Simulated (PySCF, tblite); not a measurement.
# C₅H₁₀BGaO: geometry, infrared bands and NMR shifts

Wanted: the infrared bands and NMR shifts of C₅H₁₀BGaO (`B[O][GaH]/[CH]=C/CC=C`), by calculation.

Computed with tblite 0.8.0 and PySCF 2.14.0, with density-fitted response routines of our own, on a single molecule in the gas phase. Atoms are numbered from 0 throughout.

### 1 The molecule as given

18 atoms, charge 0, multiplicity 1; geometry from: force field or distance geometry start.

Bonds of the start (Å): B0–O1 1.46, O1–Ga2 2.03, Ga2–C3 2.18, C3–C4 1.29, C4–C5 1.47, C5–C6 1.47, C6–C7 1.35, B0–H8 1.17, B0–H9 1.16, Ga2–H10 1.39, C3–H11 1.09, C4–H12 1.09, C5–H13 1.12, C5–H14 1.12, C6–H15 1.09, C7–H16 1.10, C7–H17 1.09.

### 2 Optimising the geometry with GFN2-xTB

What the job is given:

```
{"job": {"kind": "relax", "xc": "GFN2-xTB", "basis": "xTB"}, "charge": 0, "multiplicity": 1}
B      4.216400     0.683500    -0.567500
O      3.228300     0.503800     0.492700
Ga     2.226300    -1.263600     0.429000
C      0.119700    -0.711200     0.365000
C     -0.357100    -0.501700    -0.820000
C     -1.743400    -0.122600    -1.127300
C     -2.633400     0.017200     0.034400
C     -3.208200     1.213100     0.262900
H      4.360000    -0.183900    -1.340700
H      4.876700     1.641900    -0.570100
H      2.779900    -2.493200     0.097800
H     -0.502800    -0.634500     1.261300
H      0.331700    -0.608000    -1.663800
H     -2.164100    -0.930600    -1.777800
H     -1.842100     0.825500    -1.720000
H     -2.834800    -0.805700     0.717300
H     -2.977300     2.017600    -0.450000
H     -3.884500     1.358800     1.100600
```

Command:

```
> OMP_NUM_THREADS=1 python probes_run.py task.json out
```

This one command runs all jobs of the session in turn.

The program printed:

```text
step      E/eV     max force
  0    -604.99903    5.335
  1    -605.72878    2.257
  2    -605.92197    1.601
  3    -606.00304    0.753
  4    -606.06106    0.538
  5    -606.08812    0.602
  6    -606.12380    0.622
  7    -606.16719    0.606
  8    -606.18902    0.398
  9    -606.19976    0.251
 10    -606.20752    0.240
 11    -606.21404    0.234
 12    -606.22438    0.310
 13    -606.23746    0.434
 14    -606.25231    0.417
 15    -606.26816    0.296
 16    -606.28746    0.288
 17    -606.31379    0.386
 18    -606.34042    0.464
 19    -606.36018    0.427
 20    -606.37868    0.400
 21    -606.39730    0.336
 22    -606.41277    0.427
 23    -606.44039    0.346
 24    -606.45696    0.324
 25    -606.47823    0.300
 26    -606.49341    0.311
 27    -606.50869    0.284
 28    -606.52137    0.260
 29    -606.52930    0.244
 30    -606.53466    0.226
 31    -606.53890    0.145
 32    -606.54495    0.148
 33    -606.54833    0.167
 34    -606.55311    0.164
 35    -606.55720    0.185
 36    -606.56246    0.199
 37    -606.56722    0.148
 38    -606.57087    0.121
 39    -606.57344    0.112
 40    -606.57571    0.106
 41    -606.57807    0.100
 42    -606.58029    0.086
 43    -606.58213    0.092
 44    -606.58390    0.103
 45    -606.58604    0.103
 46    -606.58881    0.132
 47    -606.59199    0.156
 48    -606.59503    0.129
 49    -606.59779    0.111
 50    -606.60037    0.121
 51    -606.60296    0.134
 52    -606.60561    0.115
 53    -606.60782    0.107
 54    -606.60937    0.104
 55    -606.61058    0.084
 56    -606.61174    0.087
 57    -606.61284    0.100
 58    -606.61388    0.076
 59    -606.61488    0.079
 60    -606.61566    0.074
 61    -606.61684    0.091
 62    -606.61812    0.090
 63    -606.61945    0.080
 64    -606.62074    0.085
 65    -606.62203    0.074
 66    -606.62322    0.075
 67    -606.62427    0.070
 68    -606.62528    0.071
 69    -606.62641    0.077
 70    -606.62777    0.095
 71    -606.62937    0.106
 72    -606.63132    0.114
 73    -606.63391    0.120
 74    -606.63740    0.133
 75    -606.64072    0.160
 76    -606.64426    0.161
 77    -606.64718    0.130
 78    -606.64987    0.125
 79    -606.65166    0.138
 80    -606.65491    0.140
 81    -606.65750    0.123
 82    -606.65978    0.135
 83    -606.66182    0.159
 84    -606.66500    0.157
 85    -606.66871    0.114
 86    -606.67119    0.109
 87    -606.67319    0.094
 88    -606.67478    0.105
 89    -606.67611    0.122
 90    -606.67724    0.067
 91    -606.67833    0.060
 92    -606.67879    0.050
 93    -606.67930    0.051
 94    -606.67981    0.046
 95    -606.68051    0.062
 96    -606.68137    0.080
 97    -606.68218    0.071
 98    -606.68272    0.044
 99    -606.68309    0.037
100    -606.68342    0.045
101    -606.68380    0.049
102    -606.68427    0.056
103    -606.68477    0.053
104    -606.68522    0.047
105    -606.68564    0.051
106    -606.68608    0.048
107    -606.68652    0.059
108    -606.68696    0.068
109    -606.68744    0.065
110    -606.68808    0.110
111    -606.68904    0.130
112    -606.69039    0.121
113    -606.69185    0.122
114    -606.69326    0.119
115    -606.69471    0.141
116    -606.69670    0.133
117    -606.69901    0.155
118    -606.70161    0.117
119    -606.70311    0.121
120    -606.70435    0.070
121    -606.70510    0.058
122    -606.70638    0.091
123    -606.70737    0.065
124    -606.70857    0.063
125    -606.70956    0.064
126    -606.71013    0.058
127    -606.71063    0.060
128    -606.71118    0.047
129    -606.71199    0.054
130    -606.71238    0.069
131    -606.71278    0.049
132    -606.71327    0.042
133    -606.71352    0.040
134    -606.71380    0.025
135    -606.71396    0.031
136    -606.71403    0.021
137    -606.71410    0.020
138    -606.71418    0.020
139    -606.71429    0.020
140    -606.71443    0.029
141    -606.71460    0.035
142    -606.71487    0.041
143    -606.71530    0.049
144    -606.71593    0.048
145    -606.71673    0.075
146    -606.71769    0.093
147    -606.71898    0.108
148    -606.72049    0.110
149    -606.72243    0.137
150    -606.72449    0.117
151    -606.72699    0.084
152    -606.72802    0.082
153    -606.72936    0.056
154    -606.72984    0.064
155    -606.73012    0.059
156    -606.73066    0.060
157    -606.73110    0.056
158    -606.73151    0.070
159    -606.73179    0.043
160    -606.73203    0.032
161    -606.73226    0.028
162    -606.73248    0.033
163    -606.73276    0.040
164    -606.73301    0.037
165    -606.73322    0.039
166    -606.73344    0.039
167    -606.73368    0.051
168    -606.73390    0.040
169    -606.73409    0.044
170    -606.73426    0.023
171    -606.73440    0.022
172    -606.73447    0.019
173    -606.73455    0.018
174    -606.73459    0.016
175    -606.73464    0.016
176    -606.73470    0.016
177    -606.73476    0.017
178    -606.73481    0.019
179    -606.73488    0.019
180    -606.73495    0.018
181    -606.73502    0.020
182    -606.73507    0.016
183    -606.73511    0.016
184    -606.73517    0.019
185    -606.73523    0.022
186    -606.73530    0.015
187    -606.73537    0.015
188    -606.73542    0.016
189    -606.73547    0.015
190    -606.73552    0.013
191    -606.73555    0.010
```

Relaxation path: (not every step is listed)

| step | energy from step 0 (eV) | largest force (eV/Å) |
| --- | --- | --- |
| 0 | 0.0000 | 5.3347 |
| 1 | -0.7298 | 2.2573 |
| 2 | -0.9229 | 1.6007 |
| 3 | -1.0040 | 0.7533 |
| 4 | -1.0620 | 0.5380 |
| 5 | -1.0891 | 0.6019 |
| 6 | -1.1248 | 0.6224 |
| 7 | -1.1682 | 0.6062 |
| 8 | -1.1900 | 0.3980 |
| 25 | -1.4792 | 0.3003 |
| 42 | -1.5813 | 0.0863 |
| 59 | -1.6159 | 0.0794 |
| 76 | -1.6452 | 0.1613 |
| 93 | -1.6803 | 0.0512 |
| 110 | -1.6891 | 0.1099 |
| 127 | -1.7116 | 0.0600 |
| 144 | -1.7169 | 0.0481 |
| 161 | -1.7332 | 0.0280 |
| 178 | -1.7358 | 0.0194 |
| 186 | -1.7363 | 0.0154 |
| 187 | -1.7363 | 0.0151 |
| 188 | -1.7364 | 0.0164 |
| 189 | -1.7364 | 0.0149 |
| 190 | -1.7365 | 0.0132 |
| 191 | -1.7365 | 0.0100 |

Distances of close pairs at the start and the end, largest changes first:

| bond | before (Å) | after (Å) | change (Å) |
| --- | --- | --- | --- |
| O1–Ga2 | 2.033 | 1.741 | -0.292 |
| Ga2–H10 | 1.389 | 1.566 | +0.177 |
| Ga2–C3 | 2.179 | 2.008 | -0.170 |
| B0–O1 | 1.460 | 1.327 | -0.133 |
| C3–C4 | 1.294 | 1.329 | +0.035 |
| C4–C5 | 1.470 | 1.502 | +0.033 |
| C5–H14 | 1.122 | 1.094 | -0.028 |
| C6–C7 | 1.346 | 1.319 | -0.027 |

The final coordinates are the input of the step that follows.

### 3 Infrared spectrum with GFN2-xTB

What the job is given:

```
{"job": {"kind": "ir", "xc": "GFN2-xTB", "basis": "xTB"}, "charge": 0, "multiplicity": 1}
B      4.136847    -0.098499    -1.228726
O      3.250147    -0.390825    -0.285038
Ga     2.078436    -0.768183     0.945748
C      0.149454    -0.404313     0.521321
C     -0.158021     0.102808    -0.668254
C     -1.538327     0.441375    -1.155286
C     -2.628652    -0.122588    -0.299356
C     -3.484787     0.605418     0.391693
H      4.407520    -0.902971    -2.050287
H      4.643529     0.968171    -1.251221
H      2.783308    -1.357344     2.213402
H     -0.629444    -0.615679     1.247337
H      0.638874     0.318318    -1.379009
H     -1.642888     0.059756    -2.176338
H     -1.625773     1.531129    -1.205317
H     -2.680079    -1.203709    -0.273484
H     -3.449667     1.683043     0.383371
H     -4.259236     0.160410     0.993028
```

The program printed:

```text
mode    cm-1     km/mol
  1      29.6      1.40
  2      48.7      1.39
  3      62.5      0.48
  4     105.0      0.37
  5     136.0      0.20
  6     148.1      1.03
  7     164.9      0.21
  8     174.2      4.36
  9     188.0      2.04
 10     240.4     23.57
 11     332.3     64.79
 12     382.0      4.73
 13     421.9     29.03
 14     437.5     49.91
 15     541.8    111.06
 16     600.7     44.91
 17     646.3     10.48
 18     704.6     11.87
 19     891.6     11.58
 20     893.1    125.35
 21     903.8      8.88
 22     925.0      2.73
 23     966.6     50.86
 24    1001.5     21.68
 25    1028.6      3.02
 26    1029.8     25.11
 27    1095.9     22.11
 28    1120.0     12.76
 29    1186.5      1.05
 30    1194.6      0.54
 31    1265.7      8.63
 32    1276.6      1.55
 33    1306.3      5.23
 34    1322.1    482.62
 35    1413.0      3.27
 36    1443.2      8.53
 37    1600.2    312.86
 38    1641.9    350.21
 39    1720.1     11.19
 40    2520.3    210.62
 41    2525.2    238.79
 42    2935.5     19.15
 43    2955.0     16.21
 44    2962.1     34.58
 45    2991.8     22.94
 46    3054.3     31.68
 47    3096.8     24.45
 48    3125.0     45.81
```

Which atoms move in the most intense modes:

| cm⁻¹ | km/mol | atoms |
| --- | --- | --- |
| 332 | 64.8 | H10 85 % |
| 542 | 111.1 | H10 86 % |
| 893 | 125.3 | H8 36 %, H9 36 %, B0 27 % |
| 1322 | 482.6 | B0 53 %, O1 32 % |
| 1600 | 312.9 | H10 69 %, C4 17 %, C3 11 % |
| 1642 | 350.2 | C4 39 %, H10 29 %, C3 28 % |
| 2520 | 210.6 | H8 63 %, H9 34 % |
| 2525 | 238.8 | H9 59 %, H8 30 %, B0 11 % |

### 4 Nuclear shieldings: PBE0/pcSseg-1

The job, as its differences from that of step 3:

```diff
@@ -1,2 +1,2 @@
-{"job": {"kind": "ir", "xc": "GFN2-xTB", "basis": "xTB"}, "charge": 0, "multiplicity": 1}
+{"job": {"kind": "nmr", "xc": "PBE0", "basis": "pcSseg-1"}, "charge": 0, "multiplicity": 1}
 B      4.136847    -0.098499    -1.228726
```

With the program's defaults for keys left out, this is: GIAO PBE0/pcSseg-1 NMR shielding, non-relativistic, gas phase.

The program printed:

```text
coarse grid: 68400 points
cycle   1  E = -2220.4280834301  dE =  2.662e-01  |g| = 1.255e+00  |ddm| = 3.920e+00
cycle   2  E = -2219.9622415591  dE =  4.658e-01  |g| = 2.002e+00  |ddm| = 1.808e+00
cycle   3  E = -2220.5994586156  dE = -6.372e-01  |g| = 3.941e-01  |ddm| = 1.334e+00
cycle   4  E = -2220.6266163180  dE = -2.716e-02  |g| = 9.271e-02  |ddm| = 2.869e-01
cycle   5  E = -2220.6276577470  dE = -1.041e-03  |g| = 2.077e-02  |ddm| = 7.052e-02
cycle   6  E = -2220.6277380061  dE = -8.026e-05  |g| = 8.692e-03  |ddm| = 2.216e-02
cycle   7  E = -2220.6277558173  dE = -1.781e-05  |g| = 2.896e-03  |ddm| = 8.928e-03
cycle   8  E = -2220.6277578438  dE = -2.027e-06  |g| = 5.291e-04  |ddm| = 2.643e-03
final grid: 145472 points
cycle   9  E = -2220.6277275605  dE =  3.090e-08  |g| = 7.436e-04  |ddm| = 1.697e-03
cycle  10  E = -2220.6277273079  dE =  2.526e-07  |g| = 1.240e-03  |ddm| = 1.615e-03
cycle  11  E = -2220.6277276989  dE = -3.909e-07  |g| = 1.259e-04  |ddm| = 1.036e-03
cycle  12  E = -2220.6277277030  dE = -4.125e-09  |g| = 8.919e-06  |ddm| = 1.120e-04
cycle  13  E = -2220.6277277030  dE = -1.546e-11  |g| = 5.335e-06  |ddm| = 8.367e-06
converged SCF energy = -2220.6277277030

GIAO shielding tensors (ppm)
atom      isotropic    diamagn.    paramagn.     s11        s22        s33       span
  0 B       52.850     192.784    -139.934     14.790     42.628    101.131     86.341
  1 O       56.620     401.366    -344.746    -85.188     37.852    217.196    302.384
  2 Ga    1406.409    2639.127   -1232.718   1244.971   1312.072   1662.184    417.214
  3 C       49.882     260.385    -210.503    -54.233     38.217    165.662    219.895
  4 C       24.075     259.384    -235.309   -102.440     21.561    153.105    255.545
  5 C      141.865     248.354    -106.489    130.924    135.362    159.307     28.383
  6 C       43.609     256.805    -213.196    -78.818     48.809    160.835    239.653
  7 C       60.587     252.776    -192.189    -54.735     78.845    157.651    212.386
  8 H       25.958      30.177      -4.219     25.210     25.353     27.312      2.102
  9 H       25.960      30.385      -4.425     25.213     25.363     27.304      2.091
 10 H       25.800      26.770      -0.970     19.842     20.391     37.166     17.325
 11 H       25.129      34.534      -9.405     22.070     23.346     29.971      7.901
 12 H       24.699      35.585     -10.886     21.618     22.497     29.982      8.364
 13 H       28.529      29.866      -1.337     24.577     27.849     33.161      8.584
 14 H       28.750      31.503      -2.753     25.364     28.327     32.560      7.196
 15 H       25.535      31.589      -6.054     23.091     25.658     27.857      4.766
 16 H       26.196      30.813      -4.617     22.602     25.744     30.242      7.640
 17 H       26.133      28.160      -2.026     22.851     25.539     30.011      7.160
```

It took 55 s on 1 thread of Arm Neoverse V1, shared host; peak memory 0.91 GiB.

The references, computed at this level on geometries of the same kind, shield at (ppm): 1H TMS 31.72, 13C TMS 186.9, 17O H2O 336.1, 11B BF3·OEt2 100.1. Their shielding less the atom's gives the shift. The references are single molecules in the gas phase, so shifts against H2O, NH3, PH3, H3PO4 or CFCl3 are not on the usual liquid scales and can be off by tens of ppm. Atoms listed in one row are averaged.

| atoms | environment | σ (ppm) | δ (ppm) |
| --- | --- | --- | --- |
| C4 | alkene CH | 24.1 | 162.8 |
| C6 | alkene CH | 43.6 | 143.3 |
| C3 | alkene CH | 49.9 | 137.0 |
| C7 | terminal =CH2 carbon | 60.6 | 126.3 |
| C5 | allylic sp3 CH2 | 141.9 | 45.1 |
| H12 | hydrogen on an alkene CH | 24.70 | 7.02 |
| H11 | hydrogen on an alkene CH | 25.13 | 6.59 |
| H15 | hydrogen on an alkene CH | 25.54 | 6.18 |
| H10 | hydrogen on a Ga bonded to C, O | 25.80 | 5.92 |
| H8, H9 | hydrogen on a boron bonded to O | 25.96 | 5.76 |
| H17 | hydrogen on a terminal =CH2 carbon | 26.13 | 5.58 |
| H16 | hydrogen on a terminal =CH2 carbon | 26.20 | 5.52 |
| H13, H14 | hydrogen on an allylic sp3 CH2 | 28.64 | 3.08 |
| B0 | boron bonded to O, 2 H | 52.9 | 47.2 |
| O1 | oxygen bonded to B, Ga | 56.6 | 279.5 |
| Ga2 | Ga bonded to C, O, H | 1406 | – |

The run also stored atomic charges by several schemes (e):

| atoms | Mulliken | IAO | Hirshfeld | ESP fit |
| --- | --- | --- | --- | --- |
| B0 | 0.28 | 0.15 | 0.15 | 0.40 |
| O1 | -0.67 | -0.55 | -0.29 | -0.45 |
| Ga2 | 0.96 | 0.81 | 0.52 | 0.78 |
| C3 | -0.48 | -0.44 | -0.18 | -0.60 |
| C4 | -0.19 | -0.09 | -0.03 | 0.11 |
| C5 | -0.09 | -0.27 | -0.07 | -0.11 |
| C6 | -0.27 | -0.13 | -0.03 | -0.04 |
| C7 | -0.14 | -0.32 | -0.10 | -0.51 |

Mayer bond orders: B0–O1 1.30, O1–Ga2 0.69, Ga2–C3 0.84, C3–C4 1.85, C4–C5 1.03, C5–C6 1.04, C6–C7 1.98.

The fields below are evaluated on a grid from the run's orbitals.

Frontier orbitals at PBE0/pcSseg-1, with the share of their density that lies nearest to each atom:

| orbital | energy (eV) | lies on |
| --- | --- | --- |
| HOMO | -7.52 | O1 30 %; H8, H9 about 19 % each; C3, C4 about 8 % each |
| LUMO | -1.36 | Ga2 42 %; C4 17 %; H10 12 % |

ELF in a plane through or near 11 of the atoms.

Ten even steps from '0' (0.00) to '9' (1.00):
```
0000000000000000000000000000
0000000000000000000000000000
0000000277400000000000000000
0000003999940000000000000000
0000008999940000000000000000
0000004999631038500000000000
0000000232414499900104730000
0000012216318699803449992000
0000046871238235127869994000
0000148466113882047936971000
0001202876014347585776410000
0001423352099958245365410000
0000343100099924562013200000
0000011000078302441000000000
0000000000000000000000000000
0000000000000000000000000000
0000000000000000000000000000
0000000000000000000000000000
0000000000000000000000000000
0000000000000000000000000000
```
The map spans 14.4 Å across and 11.1 Å up, centred on the molecule. Atoms in the plane (x, y in Å): B0 (-4.2, -0.6), O1 (-3.3, 0.3), Ga2 (-2.0, 1.5), C3 (-0.1, 0.9), C4 (0.1, -0.4), C5 (1.5, -1.0), C7 (3.6, 0.2), H10 (-2.7, 3.0), H11 (0.7, 1.6), H12 (-0.7, -1.1), H17 (4.4, 0.9).

log10 of the density (e/Å³) in the same plane.

Ten even steps from ' ' (-4.0) to '@' (2.0):
```
                                                        
              ..........                                
          ....::----::::..                              
          ..::========--::..                            
        ..::--==****++==--::::::..                      
        ..::--++******++========--::....::::....        
        ..::--==**####**++++++++++--------------..      
      ..::--==++**%%@@******##**++======++++++==::..    
    ..::--==++####**##****%%##**++==++****##**++--..    
  ..::--==++**%%##**++++**####++++++**####****==--..    
  ..::==++**####**++====++##%%**************++==::..    
  ..::==++####++++====++**##****####**++++++==--::      
  ..::==++++++==------++****++******++====----::..      
  ....--======--::::::--======++++++==----::::..        
    ....::::::::......::::::----====--::..              
        ......            ....::::::::..                
                                ....                    
                                                        
                                                        
                                                        
```
The map spans 14.4 Å across and 11.1 Å up, centred on the molecule. Atoms in the plane (x, y in Å): B0 (-4.2, -0.6), O1 (-3.3, 0.3), Ga2 (-2.0, 1.5), C3 (-0.1, 0.9), C4 (0.1, -0.4), C5 (1.5, -1.0), C7 (3.6, 0.2), H10 (-2.7, 3.0), H11 (0.7, 1.6), H12 (-0.7, -1.1), H17 (4.4, 0.9).

On the surface of density 0.002 e/bohr³ the electrostatic potential runs from -0.57 to 2.20 V.

### 5 What came out

| quantity | value |
| --- | --- |
| strongest single infrared mode (GFN2-xTB) | 1322 cm⁻¹, 483 km/mol |
| zero-point energy (GFN2-xTB) | 81.1 kcal/mol |
| 13C shifts against TMS (PBE0/pcSseg-1) | 162.8, 143.3, 137.0, 126.3, 45.1 ppm |
| 1H shifts against TMS (PBE0/pcSseg-1, means over atoms taken as alike) | 7.02, 6.59, 6.18, 5.92, 5.76, 5.58, 5.52, 3.08 ppm |
| 11B shifts against BF3·OEt2 (PBE0/pcSseg-1) | 47.2 ppm |
| 17O shifts against H2O (PBE0/pcSseg-1) | 279.5 ppm |
| shieldings of Ga (PBE0/pcSseg-1) | Ga2 1406.4 ppm |
| surface potential, least and greatest | -0.57 V and 2.20 V |

**Reading.** Over 191 steps the energy fell by 1.737 eV; of the close pairs, O1–Ga2 changed most, 2.033 to 1.741 Å. No mode is imaginary among the 48: a minimum at this level. The strongest single mode, at 1322 cm⁻¹, moves mainly B0 and O1. Unscaled tight-binding wavenumbers are off by several per cent, some by more. Its intensities can rank the bands wrongly. At PBE0/pcSseg-1: Shielding is most anisotropic at Ga2 (span 417 ppm, paramagnetic term -1233 ppm). By nearest atom (PBE0/pcSseg-1), the HOMO sits on O1 30 %; H8, H9 about 19 % each and the LUMO on Ga2 42 %; C4 17 %. Spin-orbit coupling is left out, which matters for shieldings and couplings at and beside the heavy atoms.
